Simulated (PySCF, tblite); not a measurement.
# C5H9ClGaN: geometry, infrared bands and NMR shifts

Aim: predict the infrared bands and NMR shifts of C5H9ClGaN (`C=[CH][Ga@-]([NH3+])([Cl])[C]#CC`).

Computed with tblite 0.8.0 and PySCF 2.14.0, with density-fitted response routines of our own, on a single molecule in the gas phase. Atoms count from 0, in the outputs and in this text.

**1. Starting geometry**

17 atoms, charge 0, multiplicity 1; geometry from: force field or distance geometry start.

Bonds of the start (Å): C0–C1 1.34, C1–Ga2 1.98, Ga2–N3 1.91, Ga2–Cl4 2.20, Ga2–C5 1.93, C5–C6 1.21, C6–C7 1.47, C0–H8 1.08, C0–H9 1.09, C1–H10 1.08, N3–H11 1.04, N3–H12 1.06, N3–H13 1.04, C7–H14 1.11, C7–H15 1.10, C7–H16 1.10.

**2. Optimising the geometry with GFN2-xTB**

Job settings and geometry (Å):

```
{"job": {"kind": "relax", "xc": "GFN2-xTB", "basis": "xTB"}, "charge": 0, "multiplicity": 1}
C     -2.435300    -0.976600     0.609300
C     -2.194400    -0.389000    -0.571300
Ga    -0.615600     0.791300    -0.790600
N     -0.761500     2.275400     0.406600
Cl    -0.570800     1.542900    -2.856100
C      0.999500    -0.202200    -0.422400
C      2.013000    -0.816400    -0.190000
C      3.241600    -1.565200     0.101800
H     -1.790900    -0.809700     1.465800
H     -3.311000    -1.623500     0.724200
H     -2.847800    -0.570100    -1.410200
H     -1.659100     2.777500     0.251400
H     -0.748400     1.922200     1.410100
H      0.044400     2.921200     0.266400
H      2.974600    -2.502300     0.627600
H      3.748900    -1.808500    -0.842500
H      3.905700    -0.955100     0.740300
```

Started as:

```bash
OMP_NUM_THREADS=1 python probes_run.py task.json out
```

The driver reads the jobs from task.json and runs them one after another.

Standard output:

```text
step      E/eV     max force
  0    -650.11654    2.836
  1    -650.32934    2.079
  2    -650.41608    3.603
  3    -650.49989    1.841
  4    -650.55130    0.762
  5    -650.58654    0.446
  6    -650.62266    0.623
  7    -650.64467    0.428
  8    -650.65715    0.298
  9    -650.66428    0.261
 10    -650.67100    0.188
 11    -650.67567    0.186
 12    -650.67968    0.139
 13    -650.68278    0.179
 14    -650.68493    0.188
 15    -650.68673    0.143
 16    -650.68848    0.094
 17    -650.69043    0.131
 18    -650.69266    0.146
 19    -650.69453    0.143
 20    -650.69562    0.093
 21    -650.69623    0.067
 22    -650.69676    0.072
 23    -650.69746    0.092
 24    -650.69839    0.092
 25    -650.69939    0.071
 26    -650.70019    0.059
 27    -650.70075    0.063
 28    -650.70122    0.061
 29    -650.70186    0.068
 30    -650.70272    0.087
 31    -650.70354    0.073
 32    -650.70412    0.051
 33    -650.70456    0.052
 34    -650.70504    0.078
 35    -650.70559    0.079
 36    -650.70608    0.049
 37    -650.70643    0.047
 38    -650.70677    0.066
 39    -650.70729    0.101
 40    -650.70802    0.111
 41    -650.70875    0.082
 42    -650.70930    0.064
 43    -650.70983    0.072
 44    -650.71057    0.112
 45    -650.71169    0.143
 46    -650.71309    0.133
 47    -650.71444    0.089
 48    -650.71557    0.081
 49    -650.71667    0.087
 50    -650.71792    0.092
 51    -650.71898    0.077
 52    -650.71923    0.130
 53    -650.71983    0.069
 54    -650.72026    0.040
 55    -650.72074    0.035
 56    -650.72114    0.042
 57    -650.72144    0.055
 58    -650.72174    0.047
 59    -650.72211    0.042
 60    -650.72258    0.046
 61    -650.72311    0.056
 62    -650.72367    0.062
 63    -650.72423    0.045
 64    -650.72469    0.056
 65    -650.72509    0.045
 66    -650.72538    0.046
 67    -650.72557    0.044
 68    -650.72581    0.039
 69    -650.72616    0.052
 70    -650.72666    0.058
 71    -650.72723    0.071
 72    -650.72762    0.071
 73    -650.72792    0.053
 74    -650.72814    0.035
 75    -650.72843    0.049
 76    -650.72859    0.037
 77    -650.72875    0.028
 78    -650.72886    0.034
 79    -650.72904    0.037
 80    -650.72933    0.058
 81    -650.72973    0.061
 82    -650.73008    0.060
 83    -650.73030    0.030
 84    -650.73044    0.029
 85    -650.73050    0.026
 86    -650.73055    0.020
 87    -650.73060    0.016
 88    -650.73065    0.020
 89    -650.73069    0.024
 90    -650.73078    0.023
 91    -650.73091    0.024
 92    -650.73117    0.038
 93    -650.73147    0.045
 94    -650.73171    0.030
 95    -650.73181    0.024
 96    -650.73187    0.022
 97    -650.73195    0.029
 98    -650.73210    0.045
 99    -650.73234    0.057
100    -650.73263    0.058
101    -650.73291    0.041
102    -650.73313    0.034
103    -650.73329    0.023
104    -650.73340    0.027
105    -650.73346    0.020
106    -650.73349    0.021
107    -650.73350    0.030
108    -650.73352    0.010
109    -650.73353    0.011
110    -650.73356    0.016
111    -650.73359    0.024
112    -650.73364    0.030
113    -650.73369    0.030
114    -650.73374    0.022
115    -650.73377    0.016
116    -650.73380    0.012
117    -650.73382    0.016
118    -650.73385    0.015
119    -650.73387    0.010
```

Hardware: 1 thread of Arm Neoverse N1, shared host.

The steps of the relaxation: (not every step is listed)

```
step  energy from step 0 (eV)  largest force (eV/Å)
   0                   0.0000                2.8361
   1                  -0.2128                2.0787
   2                  -0.2995                3.6031
   3                  -0.3834                1.8414
   4                  -0.4348                0.7625
   5                  -0.4700                0.4462
   6                  -0.5061                0.6230
   7                  -0.5281                0.4282
   8                  -0.5406                0.2983
  18                  -0.5761                0.1457
  28                  -0.5847                0.0608
  38                  -0.5902                0.0663
  48                  -0.5990                0.0807
  58                  -0.6052                0.0470
  68                  -0.6093                0.0385
  78                  -0.6123                0.0345
  88                  -0.6141                0.0201
  98                  -0.6156                0.0454
 108                  -0.6170                0.0102
 114                  -0.6172                0.0220
 115                  -0.6172                0.0162
 116                  -0.6173                0.0119
 117                  -0.6173                0.0164
 118                  -0.6173                0.0154
 119                  -0.6173                0.0100
```

Close pairs (by a distance rule), those that changed most:

```
   bond  before (Å)  after (Å)  change (Å)
 Ga2–N3       1.912      2.254      +0.342
Ga2–Cl4       2.198      2.102      -0.096
 N3–H12       1.064      1.017      -0.047
 Ga2–C5       1.932      1.967      +0.035
 C1–Ga2       1.983      2.012      +0.029
 N3–H13       1.042      1.019      -0.024
 N3–H11       1.040      1.017      -0.023
  C6–C7       1.468      1.450      -0.018
```

The next job starts from the end point, and lists it.

**3. Infrared spectrum with GFN2-xTB**

Job settings and geometry (Å):

```
{"job": {"kind": "ir", "xc": "GFN2-xTB", "basis": "xTB"}, "charge": 0, "multiplicity": 1}
C     -2.520490    -1.259137     0.459909
C     -2.476473    -0.318242    -0.475648
Ga    -0.738214     0.524643    -1.039439
N     -0.574168     2.296235     0.344526
Cl    -0.636804     1.606841    -2.839001
C      0.944108    -0.274432    -0.408189
C      2.000129    -0.800936    -0.137877
C      3.261097    -1.417860     0.226705
H     -1.619781    -1.600314     0.952474
H     -3.441527    -1.732591     0.778108
H     -3.411213    -0.020850    -0.952478
H     -1.303165     2.990594     0.197654
H     -0.572959     2.021533     1.323530
H      0.323732     2.728217     0.133136
H      3.080040    -2.347083     0.767228
H      3.838311    -1.638456    -0.671045
H      3.840377    -0.746132     0.860908
```

Standard output:

```text
mode    cm-1     km/mol
  1      -3.8      0.04
  2      37.7      0.42
  3      42.4      2.33
  4      50.1      6.81
  5      76.8      0.77
  6      81.0      0.22
  7      95.2      1.85
  8      98.3      3.82
  9     166.2     14.48
 10     176.8     27.47
 11     248.1     14.47
 12     252.3     23.25
 13     308.6      4.92
 14     315.3      3.79
 15     330.3      7.79
 16     361.6      0.67
 17     378.3     54.98
 18     403.8    199.71
 19     423.6     80.58
 20     504.6     75.35
 21     915.4     14.14
 22     978.7      9.59
 23    1015.5      5.25
 24    1017.5      4.86
 25    1035.0      0.63
 26    1037.1     13.68
 27    1195.5    263.85
 28    1237.2     20.65
 29    1383.3      0.59
 30    1401.6      0.25
 31    1455.1      5.31
 32    1456.5      5.95
 33    1484.8     41.68
 34    1490.6     41.75
 35    1631.2      4.69
 36    2264.3    148.16
 37    2936.8     62.88
 38    2995.7     27.60
 39    3000.0     22.94
 40    3007.3     32.67
 41    3024.0     80.10
 42    3050.6     40.55
 43    3357.8     43.35
 44    3379.2     15.12
 45    3395.4      6.44
```

Which atoms move in the most intense modes:

```
cm⁻¹  km/mol                                   atoms
 378    55.0    H13 31 %, C1 11 %, H9 11 %, H11 10 %
 404   199.7  Ga2 28 %, H12 19 %, H11 18 %, Cl4 13 %
 424    80.6     C1 24 %, H9 20 %, H13 17 %, H8 13 %
 505    75.3                       C1 56 %, Ga2 21 %
1196   263.9   H13 29 %, H11 28 %, H12 27 %, N3 16 %
2264   148.2                        C6 56 %, C5 43 %
2937    62.9                                H10 92 %
3024    80.1                        H9 82 %, H8 12 %
```

**4. Shielding tensors: PBE0/pcSseg-1**

Settings changed since step 3:

```diff
@@ -1,2 +1,2 @@
-{"job": {"kind": "ir", "xc": "GFN2-xTB", "basis": "xTB"}, "charge": 0, "multiplicity": 1}
+{"job": {"kind": "nmr", "xc": "PBE0", "basis": "pcSseg-1"}, "charge": 0, "multiplicity": 1}
 C     -2.520490    -1.259137     0.459909
```

Method: GIAO PBE0/pcSseg-1 NMR shielding, non-relativistic, gas phase.

Standard output:

```text
coarse grid: 67000 points
cycle   1  E = -2634.6598040447  dE =  9.865e-02  |g| = 1.109e+00  |ddm| = 4.190e+00
cycle   2  E = -2634.5983086723  dE =  6.150e-02  |g| = 1.301e+00  |ddm| = 1.825e+00
cycle   3  E = -2634.8069926639  dE = -2.087e-01  |g| = 1.068e-01  |ddm| = 1.088e+00
cycle   4  E = -2634.8074279690  dE = -4.353e-04  |g| = 8.018e-02  |ddm| = 1.298e-01
cycle   5  E = -2634.8088779027  dE = -1.450e-03  |g| = 2.500e-02  |ddm| = 6.607e-02
cycle   6  E = -2634.8090256019  dE = -1.477e-04  |g| = 2.909e-03  |ddm| = 2.346e-02
cycle   7  E = -2634.8090270948  dE = -1.493e-06  |g| = 1.435e-03  |ddm| = 3.249e-03
final grid: 140416 points
cycle   8  E = -2634.8090476167  dE =  8.432e-07  |g| = 2.361e-03  |ddm| = 4.302e-03
cycle   9  E = -2634.8090445685  dE =  3.048e-06  |g| = 4.146e-03  |ddm| = 4.862e-03
cycle  10  E = -2634.8090490480  dE = -4.479e-06  |g| = 1.722e-04  |ddm| = 3.136e-03
cycle  11  E = -2634.8090490554  dE = -7.416e-09  |g| = 2.678e-05  |ddm| = 1.886e-04
cycle  12  E = -2634.8090490555  dE = -1.155e-10  |g| = 9.759e-06  |ddm| = 2.105e-05
converged SCF energy = -2634.8090490555

GIAO shielding tensors (ppm)
atom      isotropic    diamagn.    paramagn.     s11        s22        s33       span
  0 C       43.405     256.226    -212.821    -83.057     51.079    162.193    245.250
  1 C       34.470     260.865    -226.395    -83.028     19.435    167.002    250.030
  2 Ga    1490.838    2640.005   -1149.167   1287.269   1549.059   1636.184    348.915
  3 N      225.099     317.727     -92.627    217.193    225.824    232.282     15.089
  4 Cl     997.119    1149.818    -152.699    915.616   1024.695   1051.047    135.431
  5 C       94.814     268.192    -173.378      4.847      8.012    271.583    266.735
  6 C       77.440     274.093    -196.653    -23.776    -20.772    276.869    300.645
  7 C      180.870     251.656     -70.786    172.405    172.565    197.640     25.235
  8 H       25.387      35.002      -9.615     22.036     23.515     30.609      8.573
  9 H       25.050      28.314      -3.264     22.111     24.161     28.877      6.767
 10 H       24.951      29.836      -4.886     22.105     24.199     28.548      6.443
 11 H       29.922      28.967       0.955     23.797     26.039     39.931     16.134
 12 H       29.967      31.922      -1.955     23.973     26.130     39.799     15.826
 13 H       29.707      30.710      -1.003     24.417     26.828     37.877     13.460
 14 H       29.683      29.442       0.241     24.294     28.129     36.627     12.333
 15 H       29.663      26.896       2.767     24.388     28.072     36.528     12.140
 16 H       29.761      29.148       0.614     24.524     28.255     36.504     11.980
```

Wall time 93 s (1 thread of Arm Neoverse N1, shared host); peak memory 0.93 GiB.

Shifts follow as δ = σ(reference) − σ, with reference shieldings (ppm) from runs at the same level and on the same kind of geometry: ¹H TMS 31.72, ¹³C TMS 186.9, ¹⁵N NH3 267.7, ³⁵Cl HCl 950. The references are single molecules in the gas phase, so shifts against H2O, NH3, PH3, H3PO4 or CFCl3 are not on the usual liquid scales and can be off by tens of ppm. Atoms listed in one row are averaged.

```
        atoms                                     environment  σ (ppm)  δ (ppm)
           C1                                       alkene CH     34.5    152.5
           C0                            terminal =CH2 carbon     43.4    143.5
           C6                                   alkyne carbon     77.4    109.5
           C5                                   alkyne carbon     94.8     92.1
           C7                       propargylic methyl carbon    180.9      6.1
          H10                        hydrogen on an alkene CH    24.95     6.77
           H9              hydrogen on a terminal =CH2 carbon    25.05     6.67
           H8              hydrogen on a terminal =CH2 carbon    25.39     6.33
H14, H15, H16         hydrogen on a propargylic methyl carbon    29.70     2.01
H11, H12, H13  hydrogen on a donor nitrogen of a Lewis adduct    29.87     1.85
          Ga2                         Ga bonded to 2 C, Cl, N     1491        –
           N3                donor nitrogen of a Lewis adduct    225.1     42.6
          Cl4                           chlorine bonded to Ga      997      -47
```

The run also stored atomic charges by several schemes (e):

```
atoms  Mulliken    IAO  Hirshfeld  ESP fit
   C0     -0.15  -0.28      -0.10    -0.29
   C1     -0.58  -0.42      -0.18    -0.33
  Ga2      1.10   0.71       0.39     0.68
   N3     -0.49  -0.60      -0.18    -0.83
  Cl4     -0.45  -0.36      -0.25    -0.35
   C5     -0.45  -0.38      -0.24    -0.52
   C6     -0.26  -0.03      -0.06     0.19
   C7     -0.15  -0.44      -0.10    -0.54
```

Mayer bond orders: C0–C1 1.96, C1–Ga2 0.78, Ga2–N3 0.30, Ga2–Cl4 0.87, Ga2–C5 0.74, C5–C6 2.74, C6–C7 1.15.

Orbitals, density, ELF and potential are computed afterwards from the orbital file.

Frontier orbitals at PBE0/pcSseg-1, with the share of their density that lies nearest to each atom:

```
orbital  energy (eV)                                    lies on
   HOMO        -7.18                     C5, C6 about 39 % each
   LUMO        -0.27  C0, C1 about 17 % each; Ga2 16 %; H11 7 %
```

ELF in a plane through or near 8 of the atoms.

Ten even steps from '0' (0.00) to '9' (1.00):
```
0000000000000000000000000000
0000000000000000000000000000
0000000000000000000000000000
0000000000000175001000000000
0000000000000899359820000000
0000000000000899689960000000
0000000000000277189940000000
0000365001330038875100000000
0001999404565103530000000000
0001999636776610000100000000
0000477556776610135520000000
0000279734665200157630000000
0000799930231026667620000000
0000699920000099932750000000
0000025200000199969995000000
0000000000000067449997000000
0000000000000000017992000000
0000000000000000000100000000
0000000000000000000000000000
0000000000000000000000000000
```
The map spans 13.4 Å across and 10.8 Å up, centred on the molecule. Atoms in the plane (x, y in Å): C0 (2.0, -2.0), N3 (1.2, 1.9), H8 (1.0, -2.2), H9 (2.7, -2.8), H11 (2.1, 2.4), H13 (0.5, 2.6), H14 (-3.7, -1.4), H16 (-3.9, 0.4).

On the surface of density 0.002 e/bohr³ the electrostatic potential runs from -1.25 V near C5 to 2.25 V near H11.

**5. What came out**

```
                                                              quantity                               value
                             strongest single infrared mode (GFN2-xTB)               1196 cm⁻¹, 264 km/mol
                                          zero-point energy (GFN2-xTB)                       76.5 kcal/mol
                                ¹³C shifts against TMS (PBE0/pcSseg-1)  152.5, 143.5, 109.5, 92.1, 6.1 ppm
¹H shifts against TMS (PBE0/pcSseg-1, means over atoms taken as alike)    6.77, 6.67, 6.33, 2.01, 1.85 ppm
                                ¹⁵N shifts against NH3 (PBE0/pcSseg-1)                            42.6 ppm
                               ³⁵Cl shifts against HCl (PBE0/pcSseg-1)                             -47 ppm
                                      shieldings of Ga (PBE0/pcSseg-1)                      Ga2 1490.8 ppm
                                 surface potential, least and greatest                  -1.25 V and 2.25 V
```

In words: The optimisation took 119 steps and gained 0.617 eV; among the close pairs (by a distance rule), Ga2–N3 changed most, from 1.912 to 2.254 Å. The lowest mode is slightly imaginary (4i cm⁻¹), a soft motion within the noise of the Hessian, so the minimum is not strictly shown. The strongest single mode, at 1196 cm⁻¹, moves mainly H13, H11 and H12. Unscaled tight-binding wavenumbers are off by several per cent, some by more. Its intensities can rank the bands wrongly. The most deshielded carbon is C1 (alkene CH), at 152.5 ppm: the olefinic region. H10 (hydrogen on an alkene CH) lies farthest downfield among hydrogen, at 6.77 ppm; olefinic region. At PBE0/pcSseg-1: The widest tensor belongs to Ga2: span 349 ppm, with a paramagnetic part of -1149 ppm. Spin-orbit coupling is left out, which matters for shieldings and couplings at and beside the heavy atoms.
